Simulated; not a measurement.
# An S vacancy in rocksalt BaS, 63 atoms, charge +2, part 2 of 2

PAW. The steps go on from the part before.

**4. The band**

Input file in.yaml:

```yaml
crystal:
  lattice:
    - [12.664126, 0.000000, 0.000000]
    - [0.000000, 12.664126, 0.000000]
    - [0.000000, 0.000000, 12.664126]
  atoms:
    - { symbol: S, position: [0.250457, 0.000154, 0.999810] }
    - { symbol: S, position: [0.250458, 0.000147, 0.499806] }
    - { symbol: S, position: [0.250447, 0.500159, 0.999823] }
    - { symbol: S, position: [0.750462, 0.000148, 0.999797] }
    - { symbol: S, position: [0.750455, 0.000149, 0.499799] }
    - { symbol: S, position: [0.750449, 0.500147, 0.999813] }
    - { symbol: S, position: [0.750450, 0.500150, 0.499811] }
    - { symbol: S, position: [0.001519, 0.251222, 0.999817] }
    - { symbol: S, position: [0.004409, 0.254101, 0.499812] }
    - { symbol: S, position: [0.001518, 0.749075, 0.999814] }
    - { symbol: S, position: [0.004393, 0.746211, 0.499815] }
    - { symbol: S, position: [0.499371, 0.251226, 0.999818] }
    - { symbol: S, position: [0.496513, 0.254103, 0.499817] }
    - { symbol: S, position: [0.499372, 0.749075, 0.999813] }
    - { symbol: S, position: [0.496498, 0.746203, 0.499822] }
    - { symbol: S, position: [0.001533, 0.000147, 0.250879] }
    - { symbol: S, position: [0.001534, 0.000152, 0.748731] }
    - { symbol: S, position: [0.004418, 0.500142, 0.253770] }
    - { symbol: S, position: [0.004416, 0.500153, 0.745868] }
    - { symbol: S, position: [0.499386, 0.000150, 0.250886] }
    - { symbol: S, position: [0.499385, 0.000153, 0.748737] }
    - { symbol: S, position: [0.496523, 0.500152, 0.253772] }
    - { symbol: S, position: [0.496521, 0.500156, 0.745874] }
    - { symbol: S, position: [0.250460, 0.254096, 0.253773] }
    - { symbol: S, position: [0.250466, 0.254094, 0.745877] }
    - { symbol: S, position: [0.250456, 0.746204, 0.253760] }
    - { symbol: S, position: [0.250460, 0.746201, 0.745865] }
    - { symbol: S, position: [0.750466, 0.251220, 0.250875] }
    - { symbol: S, position: [0.750466, 0.251232, 0.748725] }
    - { symbol: S, position: [0.750457, 0.749070, 0.250890] }
    - { symbol: S, position: [0.750457, 0.749082, 0.748740] }
    - { symbol: Ba, position: [0.999210, 0.000142, 0.999806] }
    - { symbol: Ba, position: [0.997336, 0.000167, 0.499806] }
    - { symbol: Ba, position: [0.997326, 0.500144, 0.999831] }
    - { symbol: Ba, position: [0.984316, 0.500167, 0.499831] }
    - { symbol: Ba, position: [0.501715, 0.000157, 0.999823] }
    - { symbol: Ba, position: [0.503584, 0.000136, 0.499818] }
    - { symbol: Ba, position: [0.503571, 0.500155, 0.999806] }
    - { symbol: Ba, position: [0.516586, 0.500142, 0.499806] }
    - { symbol: Ba, position: [0.250444, 0.247031, 0.999835] }
    - { symbol: Ba, position: [0.250476, 0.234010, 0.499837] }
    - { symbol: Ba, position: [0.250457, 0.753276, 0.999811] }
    - { symbol: Ba, position: [0.250438, 0.766284, 0.499801] }
    - { symbol: Ba, position: [0.750445, 0.248899, 0.999798] }
    - { symbol: Ba, position: [0.750471, 0.247029, 0.499797] }
    - { symbol: Ba, position: [0.750459, 0.751404, 0.999822] }
    - { symbol: Ba, position: [0.750452, 0.753276, 0.499823] }
    - { symbol: Ba, position: [0.250456, 0.000158, 0.246693] }
    - { symbol: Ba, position: [0.250468, 0.000136, 0.752939] }
    - { symbol: Ba, position: [0.250473, 0.500163, 0.233692] }
    - { symbol: Ba, position: [0.250444, 0.500136, 0.765952] }
    - { symbol: Ba, position: [0.750458, 0.000143, 0.248553] }
    - { symbol: Ba, position: [0.750473, 0.000162, 0.751057] }
    - { symbol: Ba, position: [0.750466, 0.500144, 0.246692] }
    - { symbol: Ba, position: [0.750444, 0.500163, 0.752937] }
    - { symbol: Ba, position: [0.999905, 0.249592, 0.249258] }
    - { symbol: Ba, position: [0.999916, 0.249608, 0.750351] }
    - { symbol: Ba, position: [0.999910, 0.750685, 0.249272] }
    - { symbol: Ba, position: [0.999922, 0.750696, 0.750362] }
    - { symbol: Ba, position: [0.500997, 0.249605, 0.249272] }
    - { symbol: Ba, position: [0.501010, 0.249613, 0.750362] }
    - { symbol: Ba, position: [0.501006, 0.750696, 0.249286] }
    - { symbol: Ba, position: [0.501013, 0.750713, 0.750375] }
  symmetry: { detect: false }
kpoints:
  mp_grid: { grid: [1, 1, 1], shift: [0.25, 0.25, 0.25] }
hamiltonian:
  xc: pbesol
total_charge: 2
scf:
  occupations: { method: fermi_dirac, width: 0.01 }
neb:
  images: 5
  f_tol: 0.06
  max_iterations: 90
  relax_end_points: true
  final_atoms:
    - { symbol: S, position: [0.250457, 0.000154, 0.999810] }
    - { symbol: S, position: [0.250458, 0.000147, 0.499806] }
    - { symbol: S, position: [0.250447, 0.500159, 0.999823] }
    - { symbol: S, position: [0.750462, 0.000148, 0.999797] }
    - { symbol: S, position: [0.750455, 0.000149, 0.499799] }
    - { symbol: S, position: [0.750449, 0.500147, 0.999813] }
    - { symbol: S, position: [0.750450, 0.500150, 0.499811] }
    - { symbol: S, position: [0.001519, 0.251222, 0.999817] }
    - { symbol: S, position: [0.004409, 0.254101, 0.499812] }
    - { symbol: S, position: [0.001518, 0.749075, 0.999814] }
    - { symbol: S, position: [0.004393, 0.746211, 0.499815] }
    - { symbol: S, position: [0.499371, 0.251226, 0.999818] }
    - { symbol: S, position: [0.496513, 0.254103, 0.499817] }
    - { symbol: S, position: [0.499372, 0.749075, 0.999813] }
    - { symbol: S, position: [0.496498, 0.746203, 0.499822] }
    - { symbol: S, position: [0.001533, 0.000147, 0.250879] }
    - { symbol: S, position: [0.001534, 0.000152, 0.748731] }
    - { symbol: S, position: [0.004418, 0.500142, 0.253770] }
    - { symbol: S, position: [0.250000, 0.500000, 0.500000] }
    - { symbol: S, position: [0.499386, 0.000150, 0.250886] }
    - { symbol: S, position: [0.499385, 0.000153, 0.748737] }
    - { symbol: S, position: [0.496523, 0.500152, 0.253772] }
    - { symbol: S, position: [0.496521, 0.500156, 0.745874] }
    - { symbol: S, position: [0.250460, 0.254096, 0.253773] }
    - { symbol: S, position: [0.250466, 0.254094, 0.745877] }
    - { symbol: S, position: [0.250456, 0.746204, 0.253760] }
    - { symbol: S, position: [0.250460, 0.746201, 0.745865] }
    - { symbol: S, position: [0.750466, 0.251220, 0.250875] }
    - { symbol: S, position: [0.750466, 0.251232, 0.748725] }
    - { symbol: S, position: [0.750457, 0.749070, 0.250890] }
    - { symbol: S, position: [0.750457, 0.749082, 0.748740] }
    - { symbol: Ba, position: [0.999210, 0.000142, 0.999806] }
    - { symbol: Ba, position: [0.997336, 0.000167, 0.499806] }
    - { symbol: Ba, position: [0.997326, 0.500144, 0.999831] }
    - { symbol: Ba, position: [0.984316, 0.500167, 0.499831] }
    - { symbol: Ba, position: [0.501715, 0.000157, 0.999823] }
    - { symbol: Ba, position: [0.503584, 0.000136, 0.499818] }
    - { symbol: Ba, position: [0.503571, 0.500155, 0.999806] }
    - { symbol: Ba, position: [0.516586, 0.500142, 0.499806] }
    - { symbol: Ba, position: [0.250444, 0.247031, 0.999835] }
    - { symbol: Ba, position: [0.250476, 0.234010, 0.499837] }
    - { symbol: Ba, position: [0.250457, 0.753276, 0.999811] }
    - { symbol: Ba, position: [0.250438, 0.766284, 0.499801] }
    - { symbol: Ba, position: [0.750445, 0.248899, 0.999798] }
    - { symbol: Ba, position: [0.750471, 0.247029, 0.499797] }
    - { symbol: Ba, position: [0.750459, 0.751404, 0.999822] }
    - { symbol: Ba, position: [0.750452, 0.753276, 0.499823] }
    - { symbol: Ba, position: [0.250456, 0.000158, 0.246693] }
    - { symbol: Ba, position: [0.250468, 0.000136, 0.752939] }
    - { symbol: Ba, position: [0.250473, 0.500163, 0.233692] }
    - { symbol: Ba, position: [0.250444, 0.500136, 0.765952] }
    - { symbol: Ba, position: [0.750458, 0.000143, 0.248553] }
    - { symbol: Ba, position: [0.750473, 0.000162, 0.751057] }
    - { symbol: Ba, position: [0.750466, 0.500144, 0.246692] }
    - { symbol: Ba, position: [0.750444, 0.500163, 0.752937] }
    - { symbol: Ba, position: [0.999905, 0.249592, 0.249258] }
    - { symbol: Ba, position: [0.999916, 0.249608, 0.750351] }
    - { symbol: Ba, position: [0.999910, 0.750685, 0.249272] }
    - { symbol: Ba, position: [0.999922, 0.750696, 0.750362] }
    - { symbol: Ba, position: [0.500997, 0.249605, 0.249272] }
    - { symbol: Ba, position: [0.501010, 0.249613, 0.750362] }
    - { symbol: Ba, position: [0.501006, 0.750696, 0.249286] }
    - { symbol: Ba, position: [0.501013, 0.750713, 0.750375] }
```

Launch:

```
dft run in.yaml --threads 8 --pin off --max-ram 118750MiB --runs-dir r --events-out ev --progress --plain --backend cuda --devices 0, --max-vram 170GiB
```

From the report of the run (the log itself wasn't saved):

| item | value |
| --- | --- |
| plane waves | 39607 |
| k points | 1 |
| bands | 315 |
| electrons | 504 |
| SCF iterations of the last step | 6 |
| free energy (eV) | -215182.4414 |
| E at zero smearing (eV) | -215182.4414 |
| Fermi energy (eV) | 7.165 |
| largest force (eV/Å) | 0.015 on atom 35 |

It took 41 s on 1 × NVIDIA GB200 with 8 threads of Arm Neoverse-V2, shared host; peak host memory 3.2 GiB.

The converged band, image by image:

| image | path (Å) | energy (eV) | S19: x | y | z (Å) |
| --- | --- | --- | --- | --- | --- |
| 0 | 0.00 | 0.000 | 0.056 | 6.334 | 9.446 |
| 1 | 0.88 | 0.320 | 0.467 | 6.404 | 9.035 |
| 2 | 1.76 | 1.097 | 1.016 | 6.587 | 8.486 |
| 3 | 2.63 | 1.440 | 1.589 | 6.820 | 7.913 |
| 4 | 3.51 | 1.097 | 2.162 | 6.589 | 7.340 |
| 5 | 4.39 | 0.320 | 2.710 | 6.405 | 6.792 |
| 6 | 5.27 | 0.000 | 3.120 | 6.334 | 6.382 |

At the highest image the nearest atoms to S19 are Ba51 at 2.82 Å, Ba35 at 2.82 Å, Ba59 at 3.33 Å, Ba43 at 3.33 Å.

The barrier read from these images is 1.44 eV, at the single k point (¼, ¼, ¼) in a cell of 63 atoms.

**5. HSE06 on the same atoms**

Input file in.yaml:

```yaml
crystal:
  lattice:
    - [12.664126, 0.000000, 0.000000]
    - [0.000000, 12.664126, 0.000000]
    - [0.000000, 0.000000, 12.664126]
  atoms:
    - { symbol: S, position: [0.251473, 0.000684, 0.005788] }
    - { symbol: S, position: [0.244823, 0.998943, 0.505414] }
    - { symbol: S, position: [0.249667, 0.499804, 0.013294] }
    - { symbol: S, position: [0.752395, 0.999361, 0.997842] }
    - { symbol: S, position: [0.744432, 0.000605, 0.498779] }
    - { symbol: S, position: [0.755092, 0.499036, 0.995206] }
    - { symbol: S, position: [0.737013, 0.499748, 0.500625] }
    - { symbol: S, position: [0.002909, 0.253143, 0.990304] }
    - { symbol: S, position: [0.994738, 0.252542, 0.494173] }
    - { symbol: S, position: [0.003578, 0.745060, 0.988596] }
    - { symbol: S, position: [0.987842, 0.755959, 0.487272] }
    - { symbol: S, position: [0.501547, 0.251519, 0.000958] }
    - { symbol: S, position: [0.490887, 0.253148, 0.502319] }
    - { symbol: S, position: [0.502640, 0.747259, 0.002041] }
    - { symbol: S, position: [0.489168, 0.745078, 0.502980] }
    - { symbol: S, position: [0.999364, 0.000596, 0.243856] }
    - { symbol: S, position: [0.005990, 0.998927, 0.744252] }
    - { symbol: S, position: [0.001184, 0.499745, 0.236414] }
    - { symbol: S, position: [0.125456, 0.538513, 0.624817] }
    - { symbol: S, position: [0.498427, 0.999362, 0.251811] }
    - { symbol: S, position: [0.506372, 0.000677, 0.750882] }
    - { symbol: S, position: [0.495772, 0.499046, 0.254506] }
    - { symbol: S, position: [0.513855, 0.499801, 0.749069] }
    - { symbol: S, position: [0.247898, 0.253077, 0.259319] }
    - { symbol: S, position: [0.255997, 0.252690, 0.755441] }
    - { symbol: S, position: [0.247324, 0.745003, 0.261254] }
    - { symbol: S, position: [0.263087, 0.756069, 0.762532] }
    - { symbol: S, position: [0.749279, 0.251431, 0.248714] }
    - { symbol: S, position: [0.759892, 0.253072, 0.747334] }
    - { symbol: S, position: [0.748240, 0.747186, 0.247671] }
    - { symbol: S, position: [0.761836, 0.744984, 0.746757] }
    - { symbol: Ba, position: [0.001783, 0.998086, 0.995243] }
    - { symbol: Ba, position: [0.994820, 0.000048, 0.494185] }
    - { symbol: Ba, position: [0.001740, 0.499733, 0.004182] }
    - { symbol: Ba, position: [0.970438, 0.500708, 0.469972] }
    - { symbol: Ba, position: [0.502592, 0.999112, 0.001935] }
    - { symbol: Ba, position: [0.495741, 0.998160, 0.501317] }
    - { symbol: Ba, position: [0.506266, 0.499777, 0.005801] }
    - { symbol: Ba, position: [0.504828, 0.499751, 0.501071] }
    - { symbol: Ba, position: [0.252346, 0.246315, 0.005185] }
    - { symbol: Ba, position: [0.243144, 0.241439, 0.507205] }
    - { symbol: Ba, position: [0.253074, 0.753891, 0.006463] }
    - { symbol: Ba, position: [0.237286, 0.748356, 0.512961] }
    - { symbol: Ba, position: [0.752551, 0.247699, 0.997777] }
    - { symbol: Ba, position: [0.744996, 0.246222, 0.497780] }
    - { symbol: Ba, position: [0.753455, 0.750620, 0.996786] }
    - { symbol: Ba, position: [0.743987, 0.753810, 0.497355] }
    - { symbol: Ba, position: [0.248951, 0.998083, 0.254498] }
    - { symbol: Ba, position: [0.256065, 0.000189, 0.755410] }
    - { symbol: Ba, position: [0.249189, 0.499788, 0.245445] }
    - { symbol: Ba, position: [0.280320, 0.500864, 0.779856] }
    - { symbol: Ba, position: [0.748325, 0.999129, 0.247641] }
    - { symbol: Ba, position: [0.755013, 0.998000, 0.748455] }
    - { symbol: Ba, position: [0.744490, 0.499624, 0.243980] }
    - { symbol: Ba, position: [0.746102, 0.499787, 0.748540] }
    - { symbol: Ba, position: [0.998338, 0.246123, 0.244387] }
    - { symbol: Ba, position: [0.007703, 0.241409, 0.742609] }
    - { symbol: Ba, position: [0.997901, 0.753895, 0.243401] }
    - { symbol: Ba, position: [0.013575, 0.748202, 0.736639] }
    - { symbol: Ba, position: [0.498317, 0.247810, 0.251971] }
    - { symbol: Ba, position: [0.505717, 0.246207, 0.751771] }
    - { symbol: Ba, position: [0.497363, 0.750546, 0.252845] }
    - { symbol: Ba, position: [0.507023, 0.753980, 0.752492] }
  symmetry: { detect: false }
kpoints:
  mp_grid: { grid: [1, 1, 1], shift: [0.25, 0.25, 0.25] }
hamiltonian:
  xc: hse06
total_charge: 2
scf:
  occupations: { method: fermi_dirac, width: 0.01 }
output:
  forces: true
  eigenvalues: true
  populations: true
  charged_corrections: { epsilon: 19 }
  eigenstates: { kpoints: [[0.25, 0.25, 0.25]], e_range: [-6.0, 6.0], localisation: true }
```

Launch:

```
dft run in.yaml --threads 8 --pin off --max-ram 118750MiB --runs-dir r --events-out ev --progress --plain --backend cuda --devices 0, --max-vram 170GiB
```

From the report of the run (the log itself wasn't saved):

```csv
item,value
plane waves,39607
k points,1
bands,315
electrons,504
SCF iterations,17
outer exchange loops,2
free energy (eV),-218673.7734
E at zero smearing (eV),-218673.7734
Fermi energy (eV),7.175
largest force (eV/Å),0.092 on atom 19
monopole term (eV),0.340
```

Wall time 31 s (1 × NVIDIA GB200 with 8 threads of Arm Neoverse-V2, shared host); peak host memory 5.4 GiB.

Top filled level 5.557 eV, lowest empty level 8.796 eV: 3.24 eV apart at the single k point (¼, ¼, ¼). This point lies off Γ, so the spacing can exceed the gap by much.

Frontier states and how far they spread:

```csv
level (eV),spin,filling,atoms sharing it,main element,its share,largest atom
-0.35,both,2.00,12.9,S,0.89,S11 (0.13)
-0.14,both,2.00,4.2,S,0.84,S19 (0.45)
0.00,both,2.00,5.0,S,0.90,S19 (0.37)
3.24,both,0.00,33.6,Ba,0.67,–
3.26,both,0.00,59.0,Ba,0.62,–
3.26,both,0.00,46.9,Ba,0.64,–
3.39,both,0.00,43.0,Ba,0.65,–
3.59,both,0.00,54.7,Ba,0.64,–
```

**6. Summary of results**

The summary covers parts 1 to 2.

| level | time | top filled to lowest empty (eV) |
| --- | --- | --- |
| PBEsol, relaxation | 4 s (GPU) | 2.25 |
| HSE06 | 31 s (GPU) | 3.07 |
| HSE06, at the band's top | 31 s (GPU) | 3.24 |

| quantity | value |
| --- | --- |
| relaxation | 4 recorded steps, 1.19 eV gained |
| largest shift | 0.24 Å (Ba50) |
| barrier forwards, backwards | 1.44, 1.44 eV |
| jump | S by 4.33 Å |
| band iterations | 13 |
| top less start by HSE06 | 1.58 eV |

Relaxation gains 1.19 eV, with shifts up to 0.24 Å (Ba50). Part of this undoes the random shake of the start. The PBEsol barrier is 1.44 eV forwards and 1.44 eV back, about 56 times kT at 300 K, without charge corrections. The cell's size and k points aren't converged for it. The top is a first-order saddle. On the same two geometries HSE06 gives 1.58 eV. At the same k points, PBEsol gives a spacing 0.82 eV smaller than the 3.07 eV of HSE06. In a defect cell this spacing can involve defect levels, so it need not be the gap.
